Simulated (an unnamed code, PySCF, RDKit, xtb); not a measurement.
# Which structure has the formula CH3BCl2Ga+?, part 2 of 2

Only the formula CH3BCl2Ga+ is given (charge +1). Aim: find the structure of lowest free energy at 298.15 K, then its properties.

xtb, the unnamed code and PySCF; isolated molecules. The steps go on from the part before.

## 11. c863a at MP2/def2-TZVPP

Input file input.yaml:

```yaml
crystal:
  periodic: [false, false, false]
  atoms:
    - {symbol: C, position_ang: [1.787623, 0.441384, -0.326602]}
    - {symbol: B, position_ang: [0.500668, 0.832052, -1.070082]}
    - {symbol: Cl, position_ang: [0.126629, 2.126441, -2.117773]}
    - {symbol: Cl, position_ang: [-2.953761, -1.690434, -0.546923]}
    - {symbol: Ga, position_ang: [-1.248316, -0.492422, -0.771642]}
    - {symbol: H, position_ang: [1.623924, 0.408364, 0.761661]}
    - {symbol: H, position_ang: [2.121563, -0.568674, -0.609769]}
    - {symbol: H, position_ang: [2.600495, 1.146902, -0.533808]}
basis:
  gaussian: {orbitals: def2-TZVPP}
total_charge: 1
correlation: {method: mp2, frozen_orbitals: {Cl: 5, Ga: 9, H: 0, C: 1, B: 1}}
```

Launch:

```bash
$ dft run input.yaml --threads 2 --pin off --max-ram 4350MiB --events-out events.jsonl --progress --plain --runs-dir runs
```

Log, cut to the lines that bear on the results:

```text
Warning: RAYON_NUM_THREADS=2 ignored (pool sized by the plan → 2); use --threads N
Functional definition: HF
  name "HF"
[...]
1429 factors; integrals over basis functions are off by at most 1.0e-3 eV
[...]
mean field -79088.30513611 eV, -2906.4416057735 hartree, gradient 2.5e-6 eV, S^2 0.000000; 0 other end points of the search recorded, 0 dependent functions left out
21 core orbitals not correlated: weight in the atoms' cores, before any rotation towards them, 1.000 or more for the frozen orbitals, at most 0.000 for the correlated occupied ones
reference -79088.30513611 eV, -2906.4416057735 hartree; 18, 18 occupied and 197, 197 virtual orbitals, 1429 factors
second order -22.75429518 eV of doubles, -0.00000000 eV of singles
Total energy: -79111.05943129 eV, -2907.2778106980 hartree
```

Wall time 9.3 s (2 threads of Intel Xeon Platinum 8488C (Sapphire Rapids), shared host).

## 12. c381a at CCSD(T)/def2-SVP

Input file input.yaml:

```yaml
crystal:
  periodic: [false, false, false]
  atoms:
    - {symbol: C, position_ang: [1.215399, 0.831220, -0.683476]}
    - {symbol: B, position_ang: [1.185153, -0.537691, -1.453326]}
    - {symbol: Cl, position_ang: [-0.318440, -1.478652, -1.205965]}
    - {symbol: Cl, position_ang: [-2.323663, 0.992332, 1.265081]}
    - {symbol: Ga, position_ang: [-0.537969, 0.790596, 0.212763]}
    - {symbol: H, position_ang: [1.287740, 1.712228, -1.335557]}
    - {symbol: H, position_ang: [2.019930, 0.911380, 0.060081]}
    - {symbol: H, position_ang: [2.022560, -0.993167, -2.153191]}
basis:
  gaussian:
    orbitals: def2-SVP
total_charge: 1
correlation:
  method: ccsd_t
  frozen_orbitals: {Cl: 5, Ga: 9, H: 0, C: 1, B: 1}
```

Launch:

```bash
$ dft run input.yaml --threads 2 --pin off --max-ram 4350MiB --events-out events.jsonl --progress --plain --runs-dir runs
```

Log, cut to the lines that bear on the results:

```text
Warning: RAYON_NUM_THREADS=2 ignored (pool sized by the plan → 2); use --threads N
Functional definition: HF
  name "HF"
[...]
1083 factors; integrals over basis functions are off by at most 1.1e-3 eV
[...]
mean field -79071.10104347 eV, -2905.8093670301 hartree, gradient 9.5e-7 eV, S^2 0.000000; 0 other end points of the search recorded, 0 dependent functions left out
21 core orbitals not correlated: weight in the atoms' cores, before any rotation towards them, 1.000 or more for the frozen orbitals, at most 0.000 for the correlated occupied ones
reference -79071.10104347 eV, -2905.8093670301 hartree; 18, 18 occupied and 72, 72 virtual orbitals, 1083 factors
second order -18.42096551 eV of doubles, -0.00000000 eV of singles
cycle   1  -18.74707315 eV  change   -3.3e-1 eV  update   1.1e-1
[...]
cycle   9  -19.36078139 eV  change   -1.3e-5 eV  update   2.1e-5
perturbative correction -0.62573734 eV, -0.0229954230 hartree
Total energy: -79091.08756219 eV, -2906.5438580458 hartree
```

Run time: 13 s. Hardware: 2 threads of Intel Xeon Platinum 8488C (Sapphire Rapids), shared host.

## 13. The ranking

Energies in kcal/mol from c381a; G adds the thermal terms to the CCSD(T)/def2-SVP + MP2/def2-TZVPP - MP2/def2-SVP energy.

| label | SMILES | spin | B3LYP/6-31G* | HF/def2-SVP | MP2/def2-SVP | CCSD(T)/def2-SVP + MP2/def2-TZVPP - MP2/def2-SVP | G | share at equilibrium | T1 |
| --- | --- | --- | --- | --- | --- | --- | --- | --- | --- |
| c381a | [Cl][BH][CH2][Ga][Cl] ‡ | singlet | 0.0 | 0.0 | 0.0 | 0.0 | 0.0 | 65.5 % | 0.013 |
| c863a | C[B](Cl)[Ga+][Cl] | singlet | -4.6 | 0.3 | 0.9 | 0.6 | 0.4 | 34.5 % | 0.015 |

‡ marks the bonded skeleton alone, with all bonds drawn single: no Lewis structure was assigned that passes a check against the bond lengths.

Bond lengths: C1–B2 1.571 Å, B2–Cl3 1.791 Å, C1–Ga5 1.970 Å, Cl3–Ga5 2.685 Å, Cl4–Ga5 2.082 Å, C1–H6 1.098 Å, C1–H7 1.098 Å, B2–H8 1.183 Å. Some angles: C1–B2–Cl3 114.0°, B2–C1–Ga5 100.8°, B2–Cl3–Ga5 72.4°, C1–Ga5–Cl3 72.8°, C1–Ga5–Cl4 172.4°, Cl3–Ga5–Cl4 114.8°, C1–B2–H8 127.7°, Cl3–B2–H8 118.3°, B2–C1–H6 114.2°, B2–C1–H7 114.2°.

```xyz
8

C     1.2154    0.8312   -0.6835
B     1.1852   -0.5377   -1.4533
Cl   -0.3184   -1.4787   -1.2060
Cl   -2.3237    0.9923    1.2651
Ga   -0.5380    0.7906    0.2128
H     1.2877    1.7122   -1.3356
H     2.0199    0.9114    0.0601
H     2.0226   -0.9932   -2.1532
```

‡ marks the bonded skeleton alone, with all bonds drawn single: no Lewis structure was assigned that passes a check against the bond lengths.

## 14. Density, orbitals and dipole (PBE0/def2-TZVPD)

input.yaml, as its differences from that of step 12:

```diff
@@ -13,6 +13,8 @@
   gaussian:
-    orbitals: def2-SVP
+    orbitals: def2-TZVPD
 total_charge: 1
-correlation:
-  method: ccsd_t
-  frozen_orbitals: {Cl: 5, Ga: 9, H: 0, C: 1, B: 1}
+hamiltonian:
+  xc: {name: PBE0}
+output:
+  forces: true
+  orbitals: {seedname: orbitals}
```

Launch:

```bash
$ dft run input.yaml --threads 2 --pin off --max-ram 4350MiB --events-out events.jsonl --progress --plain --runs-dir runs
```

Log, cut to the lines that bear on the results:

```text
Warning: RAYON_NUM_THREADS=2 ignored (pool sized by the plan → 2); use --threads N
Functional definition: PBE0
  name "PBE0"
[...]
1532 factors; their error is unknown
[...]
mean field -79164.59373500 eV, -2909.2451600724 hartree, gradient 2.0e-5 eV, S^2 0.000000; 0 other end points of the search recorded, 0 dependent functions left out
[...]
reference -79164.59378512 eV, -2909.2451619143 hartree; 39, 39 occupied and 208, 208 virtual orbitals, 1532 factors
[...]
Atom 3 at    -2.323663     0.992332     1.265081 Å, force     0.510859    -0.062231    -0.303554 eV/Å
Atom 4 at    -0.537969     0.790596     0.212763 Å, force    -0.104679    -0.104327    -0.005421 eV/Å
Atom 5 at     1.287740     1.712228    -1.335557 Å, force     0.031571    -0.084535     0.036378 eV/Å
Atom 6 at     2.019930     0.911380     0.060081 Å, force    -0.034561    -0.011901    -0.090046 eV/Å
Atom 7 at     2.022560    -0.993167    -2.153191 Å, force     0.012439    -0.018125    -0.017110 eV/Å
Dipole moment:     0.699231     0.224822    -0.237545 e Å
```

Run time: 14 s. Hardware: 2 threads of Intel Xeon Platinum 8488C (Sapphire Rapids), shared host; peak memory 0.89 GiB.

## 15. Frequencies after a tight-binding relaxation (GFN2-xTB)

Input file start.xyz:

```xyz
8
c381a
C      1.215399     0.831220    -0.683476
B      1.185153    -0.537691    -1.453326
Cl    -0.318440    -1.478652    -1.205965
Cl    -2.323663     0.992332     1.265081
Ga    -0.537969     0.790596     0.212763
H      1.287740     1.712228    -1.335557
H      2.019930     0.911380     0.060081
H      2.022560    -0.993167    -2.153191
```

Launch:

```bash
$ xtb start.xyz --gfn 2 --ohess tight --chrg 1
```

Log, cut to the lines that bear on the results:

```text
[...]
         ::                     SUMMARY                     ::
         :::::::::::::::::::::::::::::::::::::::::::::::::::::
         :: total energy             -14.864595800362 Eh    ::
         :: gradient norm              0.000347303152 Eh/a0 ::
         :: HOMO-LUMO gap              3.356963249571 eV    ::
         ::.................................................::
         :: SCC energy               -14.936633942129 Eh    ::
         :: -> isotropic ES            0.121733971652 Eh    ::
         :: -> anisotropic ES         -0.013015754805 Eh    ::
         :: -> anisotropic XC         -0.003128159368 Eh    ::
         :: -> dispersion             -0.005031520975 Eh    ::
         :: repulsion energy           0.072038141767 Eh    ::
         :: add. restraining           0.000000000000 Eh    ::
         :: total charge               1.000000000000 e     ::
         :::::::::::::::::::::::::::::::::::::::::::::::::::::
[...]
          | TOTAL ENERGY              -14.864595800521 Eh   |
          | TOTAL ENTHALPY            -14.817243895270 Eh   |
          | TOTAL FREE ENERGY         -14.858538836437 Eh   |
          | GRADIENT NORM               0.000347685090 Eh/α |
[...]
```

## 16. Electronic excitations (TD-B3LYP/def2-SVPD)

An in-house driver calls PySCF's response routines at TD-B3LYP/def2-SVPD; it has no typed input.

Log:

```text
coarse grid: 37824 points
cycle   1  E = -2909.2377594744  dE =  2.008e-01  |g| = 7.290e-01  |ddm| = 3.839e+00
cycle   2  E = -2909.0990935698  dE =  1.387e-01  |g| = 1.129e+00  |ddm| = 3.321e+00
cycle   3  E = -2909.3394593547  dE = -2.404e-01  |g| = 8.283e-02  |ddm| = 2.127e+00
cycle   4  E = -2909.3408956588  dE = -1.436e-03  |g| = 4.474e-02  |ddm| = 1.852e-01
cycle   5  E = -2909.3414893510  dE = -5.937e-04  |g| = 1.030e-02  |ddm| = 6.832e-02
cycle   6  E = -2909.3415194997  dE = -3.015e-05  |g| = 2.604e-03  |ddm| = 1.492e-02
cycle   7  E = -2909.3415214202  dE = -1.920e-06  |g| = 5.605e-04  |ddm| = 4.588e-03
final grid: 75320 points
cycle   8  E = -2909.3415040406  dE =  3.122e-08  |g| = 7.004e-04  |ddm| = 3.080e-03
cycle   9  E = -2909.3415038854  dE =  1.551e-07  |g| = 9.996e-04  |ddm| = 2.252e-03
cycle  10  E = -2909.3415041825  dE = -2.971e-07  |g| = 1.194e-04  |ddm| = 1.337e-03
cycle  11  E = -2909.3415041863  dE = -3.814e-09  |g| = 1.329e-05  |ddm| = 1.457e-04
cycle  12  E = -2909.3415041864  dE = -5.048e-11  |g| = 2.765e-06  |ddm| = 2.229e-05
converged SCF energy = -2909.3415041864

Static polarisability (au): isotropic 73.256, principal 49.975 69.026 100.766

Singlet excitations
state   eV       nm        f      main configurations
  1   5.6875    218.0   0.02292   H->L 0.91
  2   5.8536    211.8   0.00851   H-2->L 0.97
  3   5.8945    210.3   0.00074   H->L+2 0.48, H-1->L+2 0.40
  4   5.9870    207.1   0.00038   H->L+1 0.93
  5   6.1741    200.8   0.00095   H-1->L+2 0.49, H->L+2 0.29, H-3->L+2 0.17
  6   6.1847    200.5   0.03602   H-3->L 0.52, H-1->L 0.37
  7   6.3826    194.3   0.00531   H-1->L+1 0.86
  8   6.4066    193.5   0.01155   H-2->L+1 0.62, H-3->L 0.18, H-1->L 0.11

Triplet excitations (Tamm-Dancoff, eV): 5.1371 5.3467 5.4206
```

The roots found:

| excited state | energy (eV) | strength |
| --- | --- | --- |
| 1 | 5.688 | 0.0229 |
| 2 | 5.854 | 0.0085 |
| 3 | 5.894 | 0.0007 |
| 4 | 5.987 | 0.0004 |
| 5 | 6.174 | 0.0009 |
| 6 | 6.185 | 0.0360 |
| 7 | 6.383 | 0.0053 |
| 8 | 6.407 | 0.0115 |

## 17. NMR shieldings (GIAO PBE0/pcSseg-1)

An in-house driver calls PySCF's response routines at GIAO PBE0/pcSseg-1; it has no typed input.

Log:

```text
coarse grid: 37824 points
cycle   1  E = -2908.7979951735  dE =  2.066e-01  |g| = 1.105e+00  |ddm| = 2.794e+00
cycle   2  E = -2908.6504568286  dE =  1.475e-01  |g| = 1.460e+00  |ddm| = 1.945e+00
cycle   3  E = -2908.9328506553  dE = -2.824e-01  |g| = 1.189e-01  |ddm| = 1.252e+00
cycle   4  E = -2908.9355686500  dE = -2.718e-03  |g| = 5.973e-02  |ddm| = 1.763e-01
cycle   5  E = -2908.9364526687  dE = -8.840e-04  |g| = 1.023e-02  |ddm| = 6.363e-02
cycle   6  E = -2908.9364799585  dE = -2.729e-05  |g| = 3.688e-03  |ddm| = 1.231e-02
cycle   7  E = -2908.9364835087  dE = -3.550e-06  |g| = 7.399e-04  |ddm| = 4.122e-03
final grid: 75320 points
cycle   8  E = -2908.9364830492  dE =  1.185e-08  |g| = 7.914e-04  |ddm| = 1.549e-03
cycle   9  E = -2908.9364829668  dE =  8.240e-08  |g| = 9.652e-04  |ddm| = 1.740e-03
cycle  10  E = -2908.9364831911  dE = -2.244e-07  |g| = 8.638e-05  |ddm| = 9.954e-04
cycle  11  E = -2908.9364831931  dE = -1.988e-09  |g| = 1.259e-05  |ddm| = 8.428e-05
cycle  12  E = -2908.9364831932  dE = -3.729e-11  |g| = 2.561e-06  |ddm| = 1.290e-05
converged SCF energy = -2908.9364831932

GIAO shielding tensors (ppm)
atom      isotropic    diamagn.    paramagn.     s11        s22        s33       span
  0 C      130.470     258.517    -128.047     70.905    150.652    169.852     98.946
  1 B       24.669     191.680    -167.010    -45.063     13.683    105.387    150.450
  2 Cl     453.122    1148.183    -695.061    211.665    531.158    616.544    404.879
  3 Cl     709.084    1147.500    -438.417    481.444    562.081   1083.726    602.282
  4 Ga    1500.677    2638.823   -1138.146    962.106   1139.892   2400.032   1437.926
  5 H       27.431      27.073       0.358     22.539     25.262     34.492     11.953
  6 H       27.432      28.219      -0.787     22.538     25.263     34.495     11.957
  7 H       23.926      25.195      -1.269     23.414     23.793     24.571      1.157
```

Isotropic shieldings (absolute, not shifts):

| atoms | shielding (ppm) |
| --- | --- |
| C1 | 130.5 |
| B2 | 24.7 |
| Cl3 | 453.1 |
| Cl4 | 709.1 |
| Ga5 | 1500.7 |
| H6 | 27.43 |
| H7 | 27.43 |
| H8 | 23.93 |

## 18. One electron fewer at the same geometry (PBE0/def2-TZVPD)

input.yaml, as its differences from that of step 14:

```diff
@@ -12,9 +12,5 @@
 basis:
-  gaussian:
-    orbitals: def2-TZVPD
-total_charge: 1
-hamiltonian:
-  xc: {name: PBE0}
-output:
-  forces: true
-  orbitals: {seedname: orbitals}
+  gaussian: {orbitals: def2-TZVPD}
+total_charge: 2
+magnetization: {spin_polarized: true, initial_magnetization: 1}
+hamiltonian: {xc: {name: PBE0}}
```

Launch:

```bash
$ dft run input.yaml --threads 2 --pin off --max-ram 4350MiB --events-out events.jsonl --progress --plain --runs-dir runs
```

Log, cut to the lines that bear on the results:

```text
Warning: RAYON_NUM_THREADS=2 ignored (pool sized by the plan → 2); use --threads N
Functional definition: PBE0
  name "PBE0"
[...]
1532 factors; their error is unknown
[...]
mean field -79148.32167805 eV, -2908.6471730090 hartree, gradient 8.4e-6 eV, S^2 0.760277; 7 other end points of the search recorded, 0 dependent functions left out
reference -79148.32171689 eV, -2908.6471744363 hartree; 39, 38 occupied and 208, 209 virtual orbitals, 1532 factors
Total energy: -79148.32171689 eV, -2908.6471744363 hartree
```

Run time: 87 s. Hardware: 2 threads of Intel Xeon Platinum 8488C (Sapphire Rapids), shared host; peak memory 1.6 GiB.

Difference from the parent: 16.27 eV.

## 19. One electron more at the same geometry (PBE0/def2-TZVPD)

input.yaml, as its differences from that of step 18:

```diff
@@ -12,5 +12,10 @@
 basis:
-  gaussian: {orbitals: def2-TZVPD}
-total_charge: 2
-magnetization: {spin_polarized: true, initial_magnetization: 1}
-hamiltonian: {xc: {name: PBE0}}
+  gaussian:
+    orbitals: def2-TZVPD
+magnetization:
+  spin_polarized: true
+  initial_magnetization: 1
+hamiltonian:
+  xc: {name: PBE0}
+scf:
+  lower_state_search: "off"
```

Launch:

```bash
$ dft run input.yaml --threads 2 --pin off --max-ram 4350MiB --events-out events.jsonl --progress --plain --runs-dir runs
```

Log, cut to the lines that bear on the results:

```text
Warning: RAYON_NUM_THREADS=2 ignored (pool sized by the plan → 2); use --threads N
Functional definition: PBE0
  name "PBE0"
[...]
1532 factors; their error is unknown
[...]
mean field -79169.76815237 eV, -2909.4353164033 hartree, gradient 5.1e-7 eV, S^2 0.753662; 0 other end points of the search recorded, 0 dependent functions left out
reference -79169.76820947 eV, -2909.4353185016 hartree; 40, 39 occupied and 207, 208 virtual orbitals, 1532 factors
Total energy: -79169.76820947 eV, -2909.4353185016 hartree
Checks for a lower state left out: stability, starts, cluster_reference, orbital_swaps, neighbouring_geometries, increment
```

Wall time 32 s (2 threads of Intel Xeon Platinum 8488C (Sapphire Rapids), shared host); peak memory 1.1 GiB.

Parent less the species with the added electron: 5.17 eV.

## 20. The triplet at the same geometry (PBE0/def2-TZVPD)

input.yaml, as its differences from that of step 19:

```diff
@@ -14,8 +14,7 @@
     orbitals: def2-TZVPD
+total_charge: 1
 magnetization:
   spin_polarized: true
-  initial_magnetization: 1
+  initial_magnetization: 2
 hamiltonian:
   xc: {name: PBE0}
-scf:
-  lower_state_search: "off"
```

Launch:

```bash
$ dft run input.yaml --threads 2 --pin off --max-ram 4350MiB --events-out events.jsonl --progress --plain --runs-dir runs
```

Log, cut to the lines that bear on the results:

```text
Warning: RAYON_NUM_THREADS=2 ignored (pool sized by the plan → 2); use --threads N
Functional definition: PBE0
  name "PBE0"
[...]
1532 factors; their error is unknown
[...]
mean field -79159.31105037 eV, -2909.0510249929 hartree, gradient 1.7e-5 eV, S^2 2.006220; 6 other end points of the search recorded, 0 dependent functions left out
reference -79159.31110911 eV, -2909.0510271517 hartree; 40, 38 occupied and 207, 209 virtual orbitals, 1532 factors
Total energy: -79159.31110911 eV, -2909.0510271517 hartree
```

Run time: 77 s. Hardware: 2 threads of Intel Xeon Platinum 8488C (Sapphire Rapids), shared host; peak memory 1.6 GiB.

It lies 5.28 eV above the singlet.

## 21. Outcome

The summary covers parts 1 to 2.

| quantity | value |
| --- | --- |
| lowest structure found | [Cl][BH][CH2][Ga][Cl] ‡, singlet, Cs |
| next finalist | C[B](Cl)[Ga+][Cl], singlet, 0.4 kcal/mol higher in G |
| share at equilibrium, among the finalists | 65.5 % |
| funnel | 100 starts, 58 minima at GFN2-xTB, 10 screening runs, 2 rescued, 4 relaxed, 2 ranked |
| harmonic wavenumbers, lowest and highest (B3LYP/6-31G*) | 58 and 3112 cm⁻¹ |
| rotational constants, same geometry | 0.1422, 0.0433, 0.0334 cm⁻¹ |
| HOMO energy (PBE0/def2-TZVPD) | -14.30 eV |
| LUMO energy (PBE0/def2-TZVPD) | -6.97 eV |
| HOMO–LUMO gap (PBE0/def2-TZVPD) | 7.32 eV |
| lowest excitation (TD-B3LYP/def2-SVPD) | 5.69 eV (f = 0.023) |
| strongest of the states computed, same level | 6.18 eV (f = 0.036) |
| lowest triplet excitation, same level, Tamm-Dancoff | 5.14 eV |
| vertical ionisation energy | 16.27 eV |
| vertical recombination energy (electron added) | 5.17 eV |
| vertical triplet less singlet | +5.28 eV |

**Reading.** The search ends on `[Cl][BH][CH2][Ga][Cl]` ‡. Its margin of 0.4 kcal/mol is inside the likely error of CCSD(T)/def2-SVP + MP2/def2-TZVPP - MP2/def2-SVP with harmonic terms (about 1.5 kcal/mol), so the order of the first two is not settled. HF/def2-SVP and MP2/def2-SVP already put its bonding pattern lowest among the structures in one piece; B3LYP/6-31G* favours the singlet C[B](Cl)[Ga+][Cl]. The search is not exhaustive (a finite list of starts, one conformer a finalist), so a lower isomer can't be ruled out. Patterns outside the rules of the enumeration were met only by chance.

‡ marks the bonded skeleton alone, with all bonds drawn single: no Lewis structure was assigned that passes a check against the bond lengths.
